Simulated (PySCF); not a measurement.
# C3H6NO3S−: a tour of settings, part 2 of 2

PySCF 2.14.0. Atoms count from 0. Earlier steps stand in the parts before.

### 5 Spin-spin couplings: B97-D/6-31G* in methanol

Job settings and geometry (Å):

```
{"job": {"kind": "j", "xc": "B97-D", "basis": "6-31G*", "solvent": "methanol", "scf": {"guess": "atom", "conv": 1e-11}}, "charge": -1, "multiplicity": 1}
N     -1.369961    -0.790553     1.471147
C     -1.513947    -0.909714     0.234347
C     -0.612932    -0.442399    -0.875931
C      0.096029     0.857461    -0.567155
S      1.598150     0.484466     0.430492
O      2.099295    -0.781953    -0.099588
O      2.484214     1.617705     0.185017
O      1.146380     0.403327     1.822823
H     -0.488574    -0.323343     1.740862
H     -2.415191    -1.433989    -0.103673
H      0.182637    -1.189807    -0.996357
H     -1.183461    -0.385449    -1.811251
H     -0.502952     1.556703     0.009299
H      0.479635     1.337073    -1.462198
```

With the program's defaults for keys left out, this is: B97-D/6-31G* indirect spin-spin coupling, non-relativistic, IEF-PCM methanol.

Output:

```text
final grid: 122224 points
cycle   1  E = -795.5899530471  dE =  2.557e+00  |g| = 1.912e+00  |ddm| = 4.315e+00
cycle   2  E = -794.3673894917  dE =  1.223e+00  |g| = 3.082e+00  |ddm| = 4.881e+00
cycle   3  E = -796.2804377864  dE = -1.913e+00  |g| = 4.857e-01  |ddm| = 3.563e+00
cycle   4  E = -796.3335099504  dE = -5.307e-02  |g| = 1.624e-01  |ddm| = 6.350e-01
cycle   5  E = -796.3382263124  dE = -4.716e-03  |g| = 8.921e-02  |ddm| = 2.027e-01
cycle   6  E = -796.3398868793  dE = -1.661e-03  |g| = 2.412e-02  |ddm| = 8.978e-02
cycle   7  E = -796.3400161684  dE = -1.293e-04  |g| = 5.142e-03  |ddm| = 2.599e-02
cycle   8  E = -796.3400224378  dE = -6.269e-06  |g| = 1.067e-03  |ddm| = 6.595e-03
cycle   9  E = -796.3400226721  dE = -2.343e-07  |g| = 3.947e-04  |ddm| = 1.358e-03
cycle  10  E = -796.3400227044  dE = -3.228e-08  |g| = 1.538e-04  |ddm| = 4.961e-04
cycle  11  E = -796.3400227058  dE = -1.420e-09  |g| = 1.217e-04  |ddm| = 2.314e-04
cycle  12  E = -796.3400227090  dE = -3.195e-09  |g| = 1.167e-05  |ddm| = 1.205e-04
cycle  13  E = -796.3400227090  dE = -1.705e-11  |g| = 8.196e-06  |ddm| = 1.831e-05
cycle  14  E = -796.3400227090  dE = -1.342e-11  |g| = 9.980e-07  |ddm| = 8.601e-06
cycle  15  E = -796.3400227090  dE = -2.274e-12  |g| = 2.541e-07  |ddm| = 1.065e-06
converged SCF energy = -796.3400227090

Indirect spin-spin couplings (Hz)
  i      j    bonds     total        FC       PSO       DSO        SD
  0 N    1 C    1    -12.802   -18.125     6.669    -0.065    -1.281
  0 N    2 C    2      2.095     1.579     0.570     0.019    -0.073
  0 N    3 C    3     -0.567    -0.597    -0.014    -0.009     0.052
  0 N    7 O    5      2.193     2.115    -0.051     0.019     0.110
  0 N    8 H    1    -53.091   -52.164    -0.455    -0.426    -0.046
  0 N    9 H    2     -8.708    -9.984     1.128     0.196    -0.049
  0 N   10 H    3     -2.778    -2.729    -0.013     0.071    -0.107
  0 N   11 H    3     -1.172    -1.502     0.097     0.204     0.028
  1 C    2 C    1     46.070    47.070    -1.267     0.267         -
  1 C    3 C    2     -2.197    -2.123    -0.136     0.062         -
  1 C    4 S    3      0.136     0.134    -0.006     0.008         -
  1 C    7 O    4      0.344     0.336     0.014    -0.006         -
  1 C    8 H    2     -6.940    -4.356    -2.157    -0.427         -
  1 C    9 H    1    160.459   159.912    -0.499     1.046         -
  1 C   10 H    2     -6.920    -7.102     0.033     0.148         -
  1 C   11 H    2     -4.433    -4.126    -0.316     0.009         -
  1 C   12 H    3      3.997     3.889    -0.137     0.246         -
  1 C   13 H    3      7.982     8.097     0.200    -0.315         -
  2 C    3 C    1     45.317    45.555    -0.518     0.280         -
  2 C    4 S    2     -0.556    -0.521    -0.058     0.024         -
  2 C    5 O    3     -2.152    -2.225     0.107    -0.034         -
  2 C    6 O    3     -0.644    -0.632    -0.068     0.056         -
  2 C    7 O    3      0.130     0.088     0.032     0.010         -
  2 C    8 H    3      8.930     9.019    -0.295     0.206         -
  2 C    9 H    2     14.520    14.723    -0.081    -0.122         -
  2 C   10 H    1    141.094   139.381     0.506     1.207         -
  2 C   11 H    1    141.878   140.117     0.741     1.020         -
  2 C   12 H    2     -2.168    -2.261     0.098    -0.004         -
  2 C   13 H    2     -2.101    -2.158     0.054     0.004         -
  3 C    4 S    1     11.729    11.963    -0.315     0.082         -
  3 C    5 O    2     -2.713    -3.294     0.571     0.011         -
  3 C    6 O    2     -3.869    -4.629     0.751     0.009         -
  3 C    7 O    2     -3.268    -4.027     0.749     0.010         -
  3 C    8 H    4     -0.455    -0.645    -0.324     0.515         -
  3 C    9 H    3      3.595     3.701     0.185    -0.291         -
  3 C   10 H    2     -6.367    -6.643     0.066     0.210         -
  3 C   11 H    2     -1.633    -1.741     0.113    -0.004         -
  3 C   12 H    1    148.377   146.780     0.355     1.242         -
  3 C   13 H    1    148.894   147.262     0.425     1.207         -
  4 S   10 H    3      3.678     3.632    -0.074     0.120         -
  4 S   11 H    3      6.170     6.171     0.063    -0.065         -
  4 S   12 H    2     -2.277    -2.344    -0.012     0.079         -
  4 S   13 H    2     -2.914    -2.984    -0.013     0.083         -
  5 O   10 H    4      1.480     1.733     0.208    -0.461         -
  5 O   11 H    4      0.173     0.165    -0.086     0.095         -
  5 O   12 H    3      0.007    -0.318    -0.013     0.338         -
  5 O   13 H    3      0.254     0.181    -0.007     0.080         -
  6 O    8 H    6      0.450     0.249    -0.017     0.218         -
  6 O   10 H    4      0.254     0.020     0.000     0.234         -
  6 O   11 H    4     -0.283    -0.359    -0.114     0.189         -
  6 O   12 H    3      0.313     0.189     0.060     0.063         -
  6 O   13 H    3      0.039     0.045     0.115    -0.121         -
  7 O    8 H    6      5.521     5.844     0.430    -0.753         -
  7 O    9 H    5     -1.511    -1.547    -0.109     0.144         -
  7 O   11 H    4     -0.216    -0.311    -0.117     0.211         -
  7 O   12 H    3      0.254     0.229     0.131    -0.106         -
  7 O   13 H    3     -0.939    -1.295     0.023     0.333         -
  8 H    9 H    3     22.152    24.084     1.666    -3.598         -
  8 H   10 H    4     -2.886    -2.933    -0.435     0.482         -
  8 H   11 H    4     -1.560    -0.875     0.915    -1.600         -
  8 H   12 H    5      0.831     0.004    -1.483     2.311         -
  8 H   13 H    5     -0.627    -0.095     0.563    -1.094         -
  9 H   10 H    3      0.448     0.893     0.618    -1.062         -
  9 H   11 H    3      3.626     3.538    -0.335     0.423         -
  9 H   12 H    4     -0.416    -0.069     0.540    -0.887         -
  9 H   13 H    4      0.612     1.089     0.913    -1.390         -
 10 H   11 H    2    -17.879   -17.390     1.030    -1.520         -
 10 H   12 H    3      8.594     9.430     1.355    -2.191         -
 10 H   13 H    3      0.705     0.826     0.147    -0.267         -
 11 H   12 H    3      0.039     0.450     0.522    -0.933         -
 11 H   13 H    3      6.836     6.757    -0.346     0.425         -
 12 H   13 H    2    -13.873   -13.409     1.057    -1.521         -
```

It took 15 s on 1 thread of Intel Xeon Platinum 8488C, shared host; peak memory 0.65 GiB.

The basis is not made for couplings: without tight functions at the nuclei these values are rough.

This run: J(C1,H9) 160.5 Hz, J(C3,H12) 148.6 Hz, J(C2,H10) 141.5 Hz (means over like pairs).

### 6 NMR shieldings: PBE/pcX-1

Same as in step 5 but for these lines:

```diff
@@ -1,2 +1,2 @@
-{"job": {"kind": "j", "xc": "B97-D", "basis": "6-31G*", "solvent": "methanol", "scf": {"guess": "atom", "conv": 1e-11}}, "charge": -1, "multiplicity": 1}
+{"job": {"kind": "nmr", "xc": "PBE", "basis": "pcX-1", "pop": false, "scf": {"guess": "random", "diis": false, "max_cycle": 93}}, "charge": -1, "multiplicity": 1}
 N     -1.369961    -0.790553     1.471147
```

Method: PBE/pcX-1.

Output:

```text
KeyError: 'Element h (Z=1) not found in basis pcX-1 version 1'
```

Wall time 0.02 s (1 thread of Intel Xeon Platinum 8488C, shared host).

Diagnosis: The basis pcX-1 has no functions for an element of the molecule, so the input was refused before any integral. Cure: choose a basis that covers all elements.

### 7 Comparing the runs: spin-spin couplings

Couplings (Hz), each a mean over the pairs like the one named, with basis size and wall time:

| run | C1–H9 | C3–H12 | C2–H10 | C1–C2 | C2–C3 | N0–H8 | N0–C1 | functions | time |
| --- | --- | --- | --- | --- | --- | --- | --- | --- | --- |
| PBE0/pcSseg-0 | 174.5 | 145.9 | 133.3 | 75.6 | 72.0 | -54.2 | -28.5 | 88 | 12 s |
| B97-D/6-31G* in methanol | 160.5 | 148.6 | 141.5 | 46.1 | 45.3 | -53.1 | -12.8 | 128 | 15 s |

### 8 Side by side: NMR shifts

Shifts (ppm) of some atoms, chosen among heavy atoms and hydrogens apart, means over like atoms, with basis size and wall time:

| run | C1 | C3 | C2 | H8 | H9 | N0 | O5 | functions | time |
| --- | --- | --- | --- | --- | --- | --- | --- | --- | --- |
| OLYP/6-31G* | 151.6 | 50.7 | 34.6 | 13.20 | 7.91 | 311.6 | 178.1 | 128 | 19 s |
| OPBE/aug-cc-pVDZ | 162.7 | 54.5 | 38.0 | 14.13 | 8.71 | 329.8 | 204.9 | 242 | 97 s |

### 9 Outcome

This closing draws on all 2 parts.

```
                                                             quantity                                            value
                        largest coupling of the table (PBE0/pcSseg-0)                          ¹J(C,H) C1–H9, 174.5 Hz
                                 ¹³C shifts against TMS (OLYP/6-31G*)                            151.6, 50.7, 34.6 ppm
 ¹H shifts against TMS (OLYP/6-31G*, means over atoms taken as alike)                      13.20, 7.91, 2.59, 1.91 ppm
                                 ¹⁵N shifts against NH3 (OLYP/6-31G*)                                        311.6 ppm
¹⁷O shifts against H2O (OLYP/6-31G*, means over atoms taken as alike)                                        178.1 ppm
                                        shieldings of S (OLYP/6-31G*)                                     S4 266.7 ppm
                              range of J(C1,H9), mean over like pairs                                160.5 to 174.5 Hz
                       range of the shift of O5 (with its like atoms)                               178.1 to 204.9 ppm
                                        property runs in this session  5, of which 1 failed and 0 gave unsound results
```

What this shows: Single values in the summary come from the first sound run of each kind (PBE0/pcSseg-0; OLYP/6-31G*), which need not be the best level. Of the pairs tabulated at PBE0/pcSseg-0, C1–H9 couples most strongly (174.5 Hz; Fermi contact 173.2 Hz). Couplings across rotatable bonds belong to this one conformer; where others are populated, the observed values are averages, and the simulated multiplets take (2 J gauche + J anti)/3 across rotating chain bonds. At OLYP/6-31G*: Shielding is most anisotropic at N0 (span 586 ppm, paramagnetic term -391 ppm). The coupling C1–H9, as a mean over pairs of its kind, runs from 160.5 Hz (B97-D/6-31G* in methanol) to 174.5 Hz (PBE0/pcSseg-0). Among the atoms with a shift in every run: Across the 2 runs the shift of O5 (with its like atoms) moves most, between 178.1 (OLYP/6-31G*) and 204.9 ppm (OPBE/aug-cc-pVDZ). Part of that comes from the computed reference. Couplings from bases without tight functions are rough.
